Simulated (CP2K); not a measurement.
# CH5FGeO (SMILES [CH3][GeH]([OH])[F]) at PBE/TZV2P-MOLOPT-PBE-GTH (core potential)

What is the energy change on altering one bond length of CH5FGeO at PBE/TZV2P-MOLOPT-PBE-GTH (core potential)? 

Program for the calculation: CP2K 2026.2.

## 1. Starting point

The species is CH5FGeO (9 atoms), meant as a singlet with charge 0. SMILES: `[CH3][GeH]([OH])[F]`. The coordinates come from a PBE0-D4/def2-TZVP relaxation. This is one conformer, not always the lowest.

Bond lengths: C1–Ge2 1.923 Å, Ge2–O3 1.766 Å, Ge2–F4 1.745 Å, C1–H5 1.090 Å, C1–H6 1.091 Å, C1–H7 1.090 Å, Ge2–H8 1.538 Å, O3–H9 0.960 Å. Some angles: C1–Ge2–O3 107.0°, C1–Ge2–F4 108.4°, O3–Ge2–F4 106.8°, C1–Ge2–H8 118.4°, O3–Ge2–H8 111.2°, F4–Ge2–H8 104.4°, Ge2–C1–H5 108.9°, Ge2–C1–H6 110.1°, Ge2–C1–H7 110.2°, Ge2–O3–H9 113.6°.

## 2. The energy at PBE/TZV2P-MOLOPT-PBE-GTH (core potential)

The input, job.inp:

```
&GLOBAL
  PROJECT job
  RUN_TYPE ENERGY
  PRINT_LEVEL MEDIUM
&END
&FORCE_EVAL
  METHOD Quickstep
  &DFT
    BASIS_SET_FILE_NAME BASIS_MOLOPT_UZH
    POTENTIAL_FILE_NAME POTENTIAL_UZH
    CHARGE 0
    MULTIPLICITY 1
    &QS
      METHOD GPW
      EPS_DEFAULT 1.0E-10
    &END
    # plane-wave cutoff in Ry
    &MGRID
      CUTOFF 400
      REL_CUTOFF 50
      NGRIDS 4
    &END
    &POISSON
      PERIODIC NONE
      POISSON_SOLVER MULTIPOLE
    &END
    # self-consistent field
    &SCF
      SCF_GUESS ATOMIC
      EPS_SCF 1.0E-06
      MAX_SCF 80
      ADDED_MOS 3
      &DIAGONALIZATION
        ALGORITHM STANDARD
      &END
      &MIXING
        METHOD PULAY_MIXING
        ALPHA 0.2
        NBUFFER 8
      &END
    &END
    &XC
      &XC_FUNCTIONAL PBE
      &END
    &END
    &PRINT
      &MOMENTS
        PERIODIC F
        REFERENCE COM
        MAX_MOMENT 1
      &END
      &MO ON
        ENERGIES T
        OCCUPATION_NUMBERS T
        NDIGITS 6
        &EACH
          QS_SCF 0
        &END
        ADD_LAST NUMERIC
      &END
      &HIRSHFELD OFF
      &END
    &END
  &END
  &SUBSYS
    &CELL
      ABC [angstrom] 10 10.3 10.2
      PERIODIC NONE
    &END
    &COORD
      UNIT bohr
      C     -1.2642268     1.8460735    -1.1039780
      Ge     0.1668628    -1.2164167     0.2296017
      O      2.3999522    -0.3225762     2.5426265
      F      1.8413491    -2.7185600    -2.1803660
      H      0.2624830     3.0706160    -1.7472408
      H     -2.3392920     2.8223060     0.3584810
      H     -2.5078555     1.4197512    -2.6900251
      H     -1.6355580    -3.2599665     1.2411721
      H      3.2437149    -1.7285325     3.3174142
    &END
    &TOPOLOGY
      &CENTER_COORDINATES
      &END
    &END
    &KIND C
      BASIS_SET TZV2P-MOLOPT-PBE-GTH-q4
      POTENTIAL GTH-PBE-q4
    &END
    &KIND Ge
      BASIS_SET TZV2P-MOLOPT-PBE-GTH-q4
      POTENTIAL GTH-PBE-q4
    &END
    &KIND O
      BASIS_SET TZV2P-MOLOPT-PBE-GTH-q6
      POTENTIAL GTH-PBE-q6
    &END
    &KIND F
      BASIS_SET TZV2P-MOLOPT-PBE-GTH-q7
      POTENTIAL GTH-PBE-q7
    &END
    &KIND H
      BASIS_SET TZV2P-MOLOPT-PBE-GTH-q1
      POTENTIAL GTH-PBE-q1
    &END
  &END
&END
```

Command:

```sh
$ OMP_NUM_THREADS=1 cp2k.psmp -i job.inp -o job.out
```

Output, cut to the lines that bear on the results:

```text
CP2K| version string:                                       CP2K version 2026.2
[...]
 GLOBAL| Method name                                                        CP2K
[...]
 GLOBAL| Run type                                                         ENERGY
[...]
 DFT| Spin restricted Kohn-Sham (RKS) calculation                            RKS
 DFT| Multiplicity                                                             1
[...]
 DFT| Charge                                                                   0
[...]
 FUNCTIONAL| PBE:
 QS| Method:                                                                 GPW
[...]
 QS| Density cutoff [a.u.]:                                                200.0
[...]
 QS| Relative density cutoff [a.u.]:                                        25.0
[...]
                             - Atoms:                                          9
[...]
                             - Spherical basis functions:                    186
[...]
 Number of electrons:                                                         26
[...]
     1 NoMix/Diag. 0.20E+00    3.4     1.23994984       -52.4046976996 -5.24E+01
[...]
    20 Pulay/Diag. 0.20E+00    4.0     0.00000070       -52.8903817433 -9.83E-07
  *** SCF run converged in    20 steps ***
[...]
  Overlap energy of the core charge distribution:               0.00000193124406
  Self energy of the core charge distribution:               -134.60968821132474
  Core Hamiltonian energy:                                     38.67078643055430
  Hartree energy:                                              55.95432605196970
  Exchange-correlation energy:                                -12.90580794578508
  Total energy:                                               -52.89038174334174
[...]
                     Mulliken Population Analysis
 #  Atom  Element  Kind  Atomic population                           Net charge
       1     C        1          4.014000                             -0.014000
       2     Ge       2          3.017842                              0.982158
       3     O        3          6.511377                             -0.511377
       4     F        4          7.481950                             -0.481950
       5     H        5          0.974614                              0.025386
       6     H        5          0.990466                              0.009534
       7     H        5          0.987571                              0.012429
       8     H        5          1.125639                             -0.125639
       9     H        5          0.896542                              0.103458
 # Total charge                             26.000000                 -0.000000
[...]
  Dipole moment [Debye]
    X= -0.1673571E+01 Y=  0.4050014E+00 Z=  0.9316276E+00  Total=      1.9577527
 ENERGY| Total FORCE_EVAL ( QS ) energy [hartree]            -52.890381743341742
[...]
```

Wall time 89 s (1 thread of Intel Xeon Platinum 8259CL at 2.50GHz (Skylake/Cascade Lake), shared host); peak memory 1.4 GiB.

## 3. The distorted shape

The input, mol.inp:

```
&GLOBAL
  PROJECT_NAME mol
  RUN_TYPE ENERGY
  PRINT_LEVEL MEDIUM
&END

&FORCE_EVAL
  METHOD Quickstep
  &DFT
    BASIS_SET_FILE_NAME BASIS_MOLOPT_UZH
    POTENTIAL_FILE_NAME POTENTIAL_UZH
    CHARGE 0
    MULTIPLICITY 1
    ! Quickstep
    &QS
      METHOD GPW
      EPS_DEFAULT 1.0E-10
    &END
    ! plane-wave cutoff in Ry
    &MGRID
      CUTOFF 400
      REL_CUTOFF 50
      NGRIDS 4
    &END
    &POISSON
      PERIODIC NONE
      POISSON_SOLVER MULTIPOLE
    &END
    &SCF
      SCF_GUESS ATOMIC
      EPS_SCF 1.0E-06
      MAX_SCF 30
      &OT ON
        MINIMIZER DIIS
        PRECONDITIONER FULL_SINGLE_INVERSE
      &END
      &OUTER_SCF
        EPS_SCF 1.0E-06
        MAX_SCF 8
      &END
    &END
    ! exchange and correlation
    &XC
      &XC_FUNCTIONAL PBE
      &END
    &END
    &PRINT
      &MOMENTS
        PERIODIC F
        REFERENCE COM
        MAX_MOMENT 1
      &END
      &MO_CUBES
        NLUMO 5
        NHOMO -1
        WRITE_CUBE F
      &END
      &HIRSHFELD OFF
      &END
    &END
  &END
  &SUBSYS
    ! vacuum box
    &CELL
      ABC [angstrom] 10 10.7 10.9
      PERIODIC NONE
    &END
    &COORD
      UNIT bohr
      C     -2.6038385     3.0478089     0.8240283
      Ge    -1.1727489    -0.0146813     2.1576080
      O      1.0603404     0.8791592     4.4706328
      F      1.8413491    -2.7185600    -2.1803660
      H     -1.0771288     4.2723514     0.1807655
      H     -3.6789037     4.0240414     2.2864874
      H     -3.8474673     2.6214867    -0.7620188
      H     -2.9751697    -2.0582311     3.1691784
      H      1.9041032    -0.5267971     5.2454205
    &END
    &TOPOLOGY
      &CENTER_COORDINATES
      &END
    &END
    &KIND C
      BASIS_SET TZV2P-MOLOPT-PBE-GTH-q4
      POTENTIAL GTH-PBE-q4
    &END
    &KIND Ge
      BASIS_SET TZV2P-MOLOPT-PBE-GTH-q4
      POTENTIAL GTH-PBE-q4
    &END
    &KIND O
      BASIS_SET TZV2P-MOLOPT-PBE-GTH-q6
      POTENTIAL GTH-PBE-q6
    &END
    &KIND F
      BASIS_SET TZV2P-MOLOPT-PBE-GTH-q7
      POTENTIAL GTH-PBE-q7
    &END
    &KIND H
      BASIS_SET TZV2P-MOLOPT-PBE-GTH-q1
      POTENTIAL GTH-PBE-q1
    &END
  &END
&END
```

Command:

```sh
$ OMP_NUM_THREADS=1 cp2k.psmp -i mol.inp > mol.out 2>&1
```

Output, cut to the lines that bear on the results:

```text
CP2K| version string:                                       CP2K version 2026.2
[...]
 GLOBAL| Method name                                                        CP2K
[...]
 GLOBAL| Run type                                                         ENERGY
[...]
 DFT| Spin restricted Kohn-Sham (RKS) calculation                            RKS
 DFT| Multiplicity                                                             1
[...]
 DFT| Charge                                                                   0
[...]
 FUNCTIONAL| PBE:
 QS| Method:                                                                 GPW
[...]
 QS| Density cutoff [a.u.]:                                                200.0
[...]
 QS| Relative density cutoff [a.u.]:                                        25.0
[...]
                             - Atoms:                                          9
[...]
                             - Spherical basis functions:                    186
[...]
 Number of electrons:                                                         26
[...]
     1 OT DIIS     0.80E-01    4.7     0.11417825       -50.8393190374 -5.08E+01
[...]
     9 OT DIIS     0.80E-01    5.0     0.00000070       -52.7581303155 -9.12E-11
  *** SCF run converged in     9 steps ***
[...]
  Overlap energy of the core charge distribution:               0.00000180904313
  Self energy of the core charge distribution:               -134.60968821132474
  Core Hamiltonian energy:                                     38.29378483090277
  Hartree energy:                                              56.30585668074901
  Exchange-correlation energy:                                -12.74808542482936
  Total energy:                                               -52.75813031545918
[...]
  Dipole moment [Debye]
    X= -0.4444551E+01 Y=  0.3361244E+01 Z=  0.5221724E+01  Total=      7.6366488
[...]
 HOMO - LUMO gap [eV] :    0.892805
 ENERGY| Total FORCE_EVAL ( QS ) energy [hartree]            -52.758130315459177
[...]
```

Wall time 3.3 min (1 thread of Intel Xeon Platinum 8259CL at 2.50GHz (Skylake/Cascade Lake), shared host); peak memory 0.96 GiB.

## 4. Summary of results

Level: PBE/TZV2P-MOLOPT-PBE-GTH (core potential).

```
                                                          quantity         value
                                         first shape: total energy  -52.89038 Eh
                                        first shape: dipole moment        1.96 D
                                          first shape: HOMO energy      -7.34 eV
                                          first shape: LUMO energy      -0.33 eV
                                        first shape: HOMO–LUMO gap       7.01 eV
                                     distorted shape: total energy  -52.75813 Eh
                                    distorted shape: dipole moment        7.64 D
                                      distorted shape: HOMO energy      -5.43 eV
                                      distorted shape: LUMO energy      -4.54 eV
                                    distorted shape: HOMO–LUMO gap       0.89 eV
energy change with the Ge2–F4 bond stretched from 1.745 to 3.140 Å      3.599 eV
```

In words: One bond (distorted shape) is far stretched, which a spin-restricted single reference describes badly; a broken-symmetry solution may lie lower. With the Ge2–F4 bond stretched from 1.745 to 3.140 Å the energy rises by 3.60 eV (347 kJ/mol). The first shape isn't relaxed at this level, so the change isn't measured from a minimum. A restricted reference can't describe the breaking bond well at this length.
